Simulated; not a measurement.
# CaI2 (P-3m1): how far a G0W0 gap depends on its settings, part 2 of 3

Plane waves. Earlier steps stand in the parts before.

## (3) 453 empty bands, 140 eV

The input, input.yaml:

```yaml
crystal:
  lattice:
    - [4.4679960503, 0.0, 0.0]
    - [-2.2339980252, 3.8693980836, 0.0]
    - [0.0, 0.0, 6.9731824926]
  atoms:
    - { symbol: Ca, position: [0.0, 0.0, 0.0] }
    - { symbol: I, position: [0.3333333333, 0.6666666667, 0.2540945235] }
    - { symbol: I, position: [0.6666666667, 0.3333333333, 0.7459054765] }
kpoints:
  mp_grid: { grid: [6, 6, 2] }
hamiltonian:
  xc: pbe
scf:
  occupations: { method: fixed }
gw:
  n_empty_bands: 453
  ecut_chi: 140
  qp_bands: [v2, c2]
  qp_kpoints: band_edges
  screening: { model: contour_deformation }
```

The run is started by

```
$ dft run input.yaml --threads 2 --pin off --max-ram 3686MiB --backend cpu --events-out ev --progress --plain --runs-dir out
```

The log of the run:

```text
Warning: RAYON_NUM_THREADS=2 ignored (pool sized by the plan → 2); use --threads N
Engine: dft, aarch64-unknown-linux-gnu
Pseudopotentials: kind: paw
Pseudopotential: Ca, paw, valence charge 10, recommended cutoff 420 eV (normal), Ca.paw
Pseudopotential: I, paw, valence charge 17, recommended cutoff 420 eV (normal), I.paw
Functional definition: PBE
  parameter kappa = 0.804
  parameter beta = 0.06672455060314922
  exchange = pbe_x(kappa = kappa, mu = beta*pi^2/3)
  correlation = pbe_c(beta = beta)
Crystal: 3 atoms, lattice volume = 120.556 Å³
Basis set: ecut = 420 eV, 2357 PW (Γ)
Bands: 27, of which v1, the nominal top of the filled ones, is band 22 counted from 1 (21 counted from 0)
Symmetry: 12 space group operations
Space group: P-3m1 (ITA 164), of the structure as read, at distance tolerance 4.9e-5 Å
k-points: 14 of 72
Non-local potential: Ca, projectors of the file, l = 0: 3, l = 1: 2, l = 2: 2
Non-local potential: I, projectors of the file, l = 0: 2, l = 1: 2, l = 2: 2, l = 3: 2
PAW form: soft (Blöchl's): semilocal exchange-correlation on the pseudo side does not see the compensation charge
PAW one-centre angular grid: Ca, 110 points (default); XC on 64 Gauss nodes
PAW one-centre angular grid: I, 590 points (default); XC on 64 Gauss nodes
Initial density: superposition of atomic densities (neutral atoms: chi_scale 0, normalization atom), corrected by the library's trained network
Initial wavefunctions: pseudopotential atomic-orbital guess
Functional: x = pbe(κ = 0.804, μ = 0.2195149727645171), c = pbe(β = 0.06672455060314922)
SCF iter   1: F=—  HF=-16847.582788 eV  |F-HF|=—  |Δ(HF+E_count)|=         —  Δρ=4.29e-4  dr2=1.73e-4  ethr=1.77e-3  ⟨swp⟩=7.1  Hψ=1789  notcnv=0  defer=34
preconditioner: auto → Resta (q_TF=auto, 2.306 Å⁻¹)  ε∞=3.3  [insulator: Δε(μ)=3.471 eV  Ē_g=8.852 eV  n_scr=22 (ndim 8)  ℏωp=13.5 eV  f_vac=0.110  ε∞_Penn≈3.3]
SCF iter   2: F=—  HF=-16847.582983 eV  |F-HF|=—  |Δ(HF+E_count)|=   1.95e-4  Δρ=2.63e-4  dr2=8.97e-5  ethr=3.94e-7  ⟨swp⟩=3.9  Hψ=958  notcnv=0  defer=42
SCF iter   3: F=—  HF=-16847.583076 eV  |F-HF|=—  |Δ(HF+E_count)|=   9.28e-5  Δρ=1.09e-4  dr2=1.29e-5  ethr=2.04e-7  ⟨swp⟩=2.0  Hψ=502  notcnv=0  defer=41
SCF iter   4: F=—  HF=-16847.583101 eV  |F-HF|=—  |Δ(HF+E_count)|=   2.55e-5  Δρ=4.24e-5  dr2=1.79e-6  ethr=2.92e-8  ⟨swp⟩=3.0  Hψ=673  notcnv=0  defer=42
SCF iter   5: F=—  HF=-16847.583104 eV  |F-HF|=—  |Δ(HF+E_count)|=   2.49e-6  Δρ=1.75e-5  dr2=8.24e-7  ethr=4.08e-9  ⟨swp⟩=3.1  Hψ=701  notcnv=0  defer=42
SCF iter   6: F=—  HF=-16847.583104 eV  |F-HF|=—  |Δ(HF+E_count)|=   2.07e-8  Δρ=5.93e-6  dr2=1.03e-7  ethr=1.87e-9  ⟨swp⟩=2.0  Hψ=444  notcnv=0  defer=42
SCF iter   7: F=-16847.583104 eV  HF=-16847.583104 eV  |F-HF|=3.10e-9  |Δ(HF+E_count)|=   1.54e-8  Δρ=1.40e-6  dr2=5.16e-9  ethr=2.27e-10  ⟨swp⟩=13.1  Hψ=1996  notcnv=0
SCF 1 converged in 7 iterations: F = -16847.583104 eV  dr2 = 5.16e-9
NSCF: frozen V_eff on 14 k-points
G₀W₀ screening: q 1/14
G₀W₀ screening: q 2/14 (q-point 11)
G₀W₀ screening: q 3/14 (q-point 12)
G₀W₀ screening: q 4/14 (q-point 3)
G₀W₀ screening: q 5/14 (q-point 4)
G₀W₀ screening: q 6/14 (q-point 5)
G₀W₀ screening: q 7/14 (q-point 6)
G₀W₀ screening: q 8/14 (q-point 9)
G₀W₀ screening: q 9/14 (q-point 10)
G₀W₀ screening: q 10/14 (q-point 7)
G₀W₀ screening: q 11/14 (q-point 8)
G₀W₀ screening: q 12/14 (q-point 13)
G₀W₀ screening: q 13/14 (q-point 14)
G₀W₀ screening: q 14/14 (q-point 2)
G₀W₀ self-energy: k 1/13
G₀W₀ self-energy: k 2/13
G₀W₀ self-energy: k 3/13
G₀W₀ self-energy: k 4/13
G₀W₀ self-energy: k 5/13
G₀W₀ self-energy: k 6/13
G₀W₀ self-energy: k 7/13
G₀W₀ self-energy: k 8/13
G₀W₀ self-energy: k 9/13
G₀W₀ self-energy: k 10/13
G₀W₀ self-energy: k 11/13
G₀W₀ self-energy: k 12/13
G₀W₀ self-energy: k 13/13
G₀W₀ screening: q 1/14
G₀W₀ screening: q 2/14 (q-point 11)
G₀W₀ screening: q 3/14 (q-point 12)
G₀W₀ screening: q 4/14 (q-point 3)
G₀W₀ screening: q 5/14 (q-point 4)
G₀W₀ screening: q 6/14 (q-point 5)
G₀W₀ screening: q 7/14 (q-point 6)
G₀W₀ screening: q 8/14 (q-point 9)
G₀W₀ screening: q 9/14 (q-point 10)
G₀W₀ screening: q 10/14 (q-point 7)
G₀W₀ screening: q 11/14 (q-point 8)
G₀W₀ screening: q 12/14 (q-point 13)
G₀W₀ screening: q 13/14 (q-point 14)
G₀W₀ screening: q 14/14 (q-point 2)
G₀W₀ self-energy: k 14/14
SCF converged after 7 iterations
Free energy (F): -16847.583104 eV
Harris-Foulkes:  -16847.583104 eV  (|F-HF|=3.10e-9)
Internal energy: -16847.583104 eV  (E = F + TS)
E sigma→0 (E₀):  -16847.583104 eV
Fermi energy:    4.261409 eV
--- Per-component energies (eV) ---
  E_band       = -947.639312
  E_kinetic    = 655.511925
  E_local      = -5066.604578  (includes V_loc(G=0)·N_el)
  E_nonlocal   = -117.154059
  E_hartree    = 2454.572024
  E_xc         = -393.739956
  E_vxc        = -428.851780  (∫ρ·V_xc dr)
  E_paw        = -10492.003488  (= ΣΔE_a)
  E_vpaw       = -899.684438  (= ΣTr[D̂ρ^β])
  E_aug_tail   = -0.000031  (compensation charges beyond the density's cutoff)
  E_ewald      = -3888.164940
  E_smearing   = -0.000000  (= −TS)
  E_closure    = 0.000000  (closes the sum)
  Σ components = -16847.583104   (vs F -16847.583104, Δ=0.00e0)
--- Band table (eV; the first three rows and the last of 14) ---
  k-point 0: bands = ["-39.2053", "-39.2053", "-39.2052", "-39.2052", "-39.2001", "-39.2001", "-39.1998", "-39.1998", "-39.1969", "-39.1968", "-35.6269", "-16.6532", "-16.6225", "-16.6225", "-7.2735", "-6.7667", "1.5714", "3.2710", "3.2710", "4.0360", "4.0360", "4.2614", "8.4566", "8.6541", "8.6541", "8.8417", "9.4462"]
  k-point 1: bands = ["-39.2053", "-39.2053", "-39.2052", "-39.2052", "-39.2000", "-39.2000", "-39.1999", "-39.1999", "-39.1969", "-39.1969", "-35.6269", "-16.6533", "-16.6225", "-16.6225", "-7.1022", "-6.9641", "2.3919", "2.9805", "3.3732", "3.3732", "3.8943", "3.8943", "8.5372", "8.6049", "8.6049", "9.6428", "9.8928"]
  k-point 2: bands = ["-39.2053", "-39.2052", "-39.2052", "-39.2052", "-39.2001", "-39.2001", "-39.1998", "-39.1998", "-39.1969", "-39.1968", "-35.6264", "-16.6501", "-16.6330", "-16.6246", "-7.1825", "-6.7579", "1.7623", "2.9436", "3.2388", "3.3417", "3.8655", "4.1034", "8.3518", "8.8925", "8.9085", "9.3243", "9.7018"]
  k-point 13: bands = ["-39.2053", "-39.2052", "-39.2051", "-39.2051", "-39.2000", "-39.2000", "-39.2000", "-39.1999", "-39.1967", "-39.1967", "-35.6245", "-16.6505", "-16.6505", "-16.6393", "-6.7807", "-6.7807", "2.1107", "2.1107", "2.3024", "2.6727", "3.5087", "3.5087", "9.0109", "9.0109", "9.0470", "10.2190", "10.2190"]
--- G₀W₀: contour deformation, 6 samples at zero and on the imaginary axis and 1 off it, 72 q-points, 453 empty bands' worth ---
  eigenvalues of the whole cell's RPA ε∞ on this k-mesh (on a slab, of 1 + 4πα/V) = 3.3128, 3.5837, 3.5837; static W/v taken at q = 0 is 0.291857
  bands read: the sum over 475 bands ends inside a degenerate multiplet in 1 slot, whose members it reads at an even weight; the widest, k=12: bands 475 to 476 (counted from 1) at 1/2 each
  gw.qp_kpoints: band_edges: 14 of 14 stored k-points solved, in 2 passes; an edge of the gap read off the rows below is read off those points alone
    ik  band        ε_KS         Σx   Σc(E_QP)       V_xc       Z   E_QP_lin       E_QP  E_QP is
     0    21      4.0360   -17.6610     1.4658   -14.8440  0.7931     2.6601     2.6848  root
     0    22      4.2614   -17.7946     1.4604   -14.9964  0.7924     2.8994     2.9237  root
     0    23      8.4566    -5.7851    -3.8161   -10.1630  0.8193     9.0221     9.0184  root
     0    24      8.6541    -6.9355    -4.9687   -13.4198  0.7793    10.2128    10.1697  root
     1    21      3.8943   -17.5553     1.5200   -14.6690  0.7916     2.5018     2.5280  root
     1    22      3.8943   -17.5553     1.5200   -14.6690  0.7916     2.5018     2.5280  root
     1    23      8.5372    -6.2944    -4.4767   -11.9334  0.7935     9.7211     9.6995  root
     1    24      8.6049    -6.8403    -4.8946   -13.2142  0.7813    10.1243    10.0842  root
     2    21      3.8655   -17.4553     1.4954   -14.6138  0.7913     2.4942     2.5195  root
     2    22      4.1034   -17.6343     1.4954   -14.7989  0.7910     2.7383     2.7635  root
     2    23      8.3518    -6.4555    -4.5360   -12.2498  0.7911     9.6359     9.6101  root
     2    24      8.8925    -6.8959    -4.8360   -13.1254  0.7812    10.3222    10.2860  root
     3    21      3.5591   -17.0964     1.6324   -14.0745  0.7877     2.1404     2.1696  root
     3    22      3.7429   -17.3723     1.5528   -14.4478  0.7902     2.3442     2.3713  root
     3    23      8.3524    -6.4247    -4.5813   -12.2921  0.7900     9.6658     9.6385  root
     3    24      8.8952    -7.1035    -5.1026   -13.7573  0.7745    10.4948    10.4465  root
     4    21      3.5556   -17.1928     1.5718   -14.2787  0.7875     2.1867     2.2133  root
     4    22      3.6388   -17.1353     1.6024   -14.1810  0.7866     2.2590     2.2869  root
     4    23      7.9260    -6.1040    -4.2094   -11.3946  0.7995     9.0238     9.0071  root
     4    24      9.2696    -7.0037    -4.9569   -13.3706  0.7770    10.7193    10.6795  root
     5    21      3.5053   -17.2319     1.6385   -14.1943  0.7878     2.0767     2.1062  root
     5    22      3.5387   -17.1729     1.6790   -14.0914  0.7864     2.1058     2.1362  root
     5    23      8.0006    -6.1302    -4.3384   -11.6208  0.7965     9.1727     9.1528  root
     5    24      9.2545    -7.0470    -4.8849   -13.3399  0.7787    10.7012    10.6626  root
     6    21      3.1961   -16.6652     1.7084   -13.5953  0.7819     1.8039     1.8346  root
     6    22      3.4013   -17.0995     1.6058   -14.1647  0.7851     2.0453     2.0722  root
     6    23      7.7346    -5.9912    -4.0670   -11.0626  0.8030     8.7526     8.7390  root
     6    24      9.4863    -7.0767    -5.1868   -13.7777  0.7716    11.0492    11.0005  root
     7    21      3.4195   -17.2485     1.6856   -14.1449  0.7869     1.9706     2.0015  root
     7    22      3.5563   -17.2703     1.6731   -14.1940  0.7864     2.1227     2.1531  root
     7    23      7.8757    -6.1555    -4.2898   -11.5808  0.7975     9.0300     9.0112  root
     7    24      9.4796    -6.6174    -4.8525   -12.7582  0.7820    10.7993    10.7680  root
     8    21      3.5329   -17.1166     1.5919   -14.1758  0.7871     2.1567     2.1840  root
     8    22      3.8271   -17.3568     1.5579   -14.4424  0.7889     2.4437     2.4706  root
     8    23      8.5554    -6.5386    -4.6961   -12.5681  0.7858     9.9197     9.8887  root
     8    24      8.5678    -6.9626    -4.6019   -12.8477  0.7865     9.8789     9.8510  root
     9    21      3.3567   -16.9619     1.6831   -13.8800  0.7860     1.9273     1.9579  root
     9    22      3.6100   -17.2058     1.6351   -14.1878  0.7873     2.1979     2.2271  root
     9    23      8.4577    -6.5699    -4.5189   -12.3203  0.7901     9.7139     9.6892  root
     9    24      8.6896    -6.8290    -4.8856   -13.1468  0.7803    10.1600    10.1217  root
    10    21      3.2374   -16.9197     1.7115   -13.8372  0.7829     1.8358     1.8664  root
    10    22      3.3750   -16.9748     1.6872   -13.8997  0.7849     1.9566     1.9871  root
    10    23      8.2733    -6.5600    -4.3872   -12.1157  0.7930     9.4631     9.4417  root
    10    24      9.1120    -7.1334    -4.9741   -13.5583  0.7767    10.6043    10.5628  root
    11    21      3.4453   -17.1263     1.6453   -14.1290  0.7845     2.0648     2.0933  root
    11    22      3.5458   -17.2405     1.6447   -14.2285  0.7857     2.1498     2.1785  root
    11    23      8.2964    -6.4739    -4.5030   -12.2090  0.7909     9.5530     9.5284  root
    11    24      9.1033    -6.9291    -4.9912   -13.3659  0.7764    10.5905    10.5489  root
    12    21      3.0276   -16.7441     1.8328   -13.4934  0.7800     1.5745     1.6097  root
    12    22      3.0784   -16.9363     1.8417   -13.6423  0.7824     1.5904     1.6261  root
    12    23      8.7808    -6.2140    -4.6427   -12.1186  0.7881    10.0703    10.0428  root
    12    24      9.1550    -7.4986    -5.0614   -14.0527  0.7730    10.6934    10.6478  root
    13    21      3.5087   -17.2223     1.6319   -14.2484  0.7846     2.1390     2.1668  root
    13    22      3.5087   -17.2223     1.6319   -14.2484  0.7846     2.1390     2.1668  root
    13    23      9.0109    -6.8778    -4.9066   -13.1784  0.7783    10.4425    10.4050  root
    13    24      9.0109    -6.8778    -4.9066   -13.1784  0.7783    10.4425    10.4050  root
```

It took 9.3 min on 2 threads of Arm Neoverse V2, shared host; peak memory 1.1 GiB.

With 453 empty bands and 140 eV for the screening, the 6×6×2 mesh shows 3.47 eV for PBE and 5.82 eV for the quasiparticles (+2.35 eV). The renormalisation factors Z of the two edge bands lie between 0.78 and 0.82.

## (4) 833 empty bands, 210 eV

Changes to input.yaml since step 3:

```diff
@@ -16,4 +16,4 @@
 gw:
-  n_empty_bands: 453
-  ecut_chi: 140
+  n_empty_bands: 833
+  ecut_chi: 210
   qp_bands: [v2, c2]
```

The run is started by

```
$ dft run input.yaml --threads 2 --pin off --max-ram 3686MiB --backend cpu --events-out ev --progress --plain --runs-dir out
```

The log of the run:

```text
Warning: RAYON_NUM_THREADS=2 ignored (pool sized by the plan → 2); use --threads N
Engine: dft, aarch64-unknown-linux-gnu
Pseudopotentials: kind: paw
Pseudopotential: Ca, paw, valence charge 10, recommended cutoff 420 eV (normal), Ca.paw
Pseudopotential: I, paw, valence charge 17, recommended cutoff 420 eV (normal), I.paw
Functional definition: PBE
  parameter kappa = 0.804
  parameter beta = 0.06672455060314922
  exchange = pbe_x(kappa = kappa, mu = beta*pi^2/3)
  correlation = pbe_c(beta = beta)
Crystal: 3 atoms, lattice volume = 120.556 Å³
Basis set: ecut = 420 eV, 2357 PW (Γ)
Bands: 27, of which v1, the nominal top of the filled ones, is band 22 counted from 1 (21 counted from 0)
Symmetry: 12 space group operations
Space group: P-3m1 (ITA 164), of the structure as read, at distance tolerance 4.9e-5 Å
k-points: 14 of 72
Non-local potential: Ca, projectors of the file, l = 0: 3, l = 1: 2, l = 2: 2
Non-local potential: I, projectors of the file, l = 0: 2, l = 1: 2, l = 2: 2, l = 3: 2
PAW form: soft (Blöchl's): semilocal exchange-correlation on the pseudo side does not see the compensation charge
PAW one-centre angular grid: Ca, 110 points (default); XC on 64 Gauss nodes
PAW one-centre angular grid: I, 590 points (default); XC on 64 Gauss nodes
Initial density: superposition of atomic densities (neutral atoms: chi_scale 0, normalization atom), corrected by the library's trained network
Initial wavefunctions: pseudopotential atomic-orbital guess
Functional: x = pbe(κ = 0.804, μ = 0.2195149727645171), c = pbe(β = 0.06672455060314922)
SCF iter   1: F=—  HF=-16847.582788 eV  |F-HF|=—  |Δ(HF+E_count)|=         —  Δρ=4.29e-4  dr2=1.73e-4  ethr=1.77e-3  ⟨swp⟩=7.1  Hψ=1789  notcnv=0  defer=34
preconditioner: auto → Resta (q_TF=auto, 2.306 Å⁻¹)  ε∞=3.3  [insulator: Δε(μ)=3.471 eV  Ē_g=8.852 eV  n_scr=22 (ndim 8)  ℏωp=13.5 eV  f_vac=0.110  ε∞_Penn≈3.3]
SCF iter   2: F=—  HF=-16847.582983 eV  |F-HF|=—  |Δ(HF+E_count)|=   1.95e-4  Δρ=2.63e-4  dr2=8.97e-5  ethr=3.94e-7  ⟨swp⟩=3.9  Hψ=958  notcnv=0  defer=42
SCF iter   3: F=—  HF=-16847.583076 eV  |F-HF|=—  |Δ(HF+E_count)|=   9.28e-5  Δρ=1.09e-4  dr2=1.29e-5  ethr=2.04e-7  ⟨swp⟩=2.0  Hψ=502  notcnv=0  defer=41
SCF iter   4: F=—  HF=-16847.583101 eV  |F-HF|=—  |Δ(HF+E_count)|=   2.55e-5  Δρ=4.24e-5  dr2=1.79e-6  ethr=2.92e-8  ⟨swp⟩=3.0  Hψ=673  notcnv=0  defer=42
SCF iter   5: F=—  HF=-16847.583104 eV  |F-HF|=—  |Δ(HF+E_count)|=   2.49e-6  Δρ=1.75e-5  dr2=8.24e-7  ethr=4.08e-9  ⟨swp⟩=3.1  Hψ=701  notcnv=0  defer=42
SCF iter   6: F=—  HF=-16847.583104 eV  |F-HF|=—  |Δ(HF+E_count)|=   2.07e-8  Δρ=5.93e-6  dr2=1.03e-7  ethr=1.87e-9  ⟨swp⟩=2.0  Hψ=444  notcnv=0  defer=42
SCF iter   7: F=-16847.583104 eV  HF=-16847.583104 eV  |F-HF|=3.10e-9  |Δ(HF+E_count)|=   1.54e-8  Δρ=1.40e-6  dr2=5.16e-9  ethr=2.27e-10  ⟨swp⟩=13.1  Hψ=1996  notcnv=0
SCF 1 converged in 7 iterations: F = -16847.583104 eV  dr2 = 5.16e-9
NSCF: frozen V_eff on 14 k-points
G₀W₀ screening: q 1/14
G₀W₀ screening: q 2/14 (q-point 11)
G₀W₀ screening: q 3/14 (q-point 12)
G₀W₀ screening: q 4/14 (q-point 3)
G₀W₀ screening: q 5/14 (q-point 4)
G₀W₀ screening: q 6/14 (q-point 5)
G₀W₀ screening: q 7/14 (q-point 6)
G₀W₀ screening: q 8/14 (q-point 9)
```

Wall time 31 min (2 threads of Arm Neoverse V2, shared host).

The run was cut off at its time limit, and its values are not used.

(Part 2 of 3 ends here.)
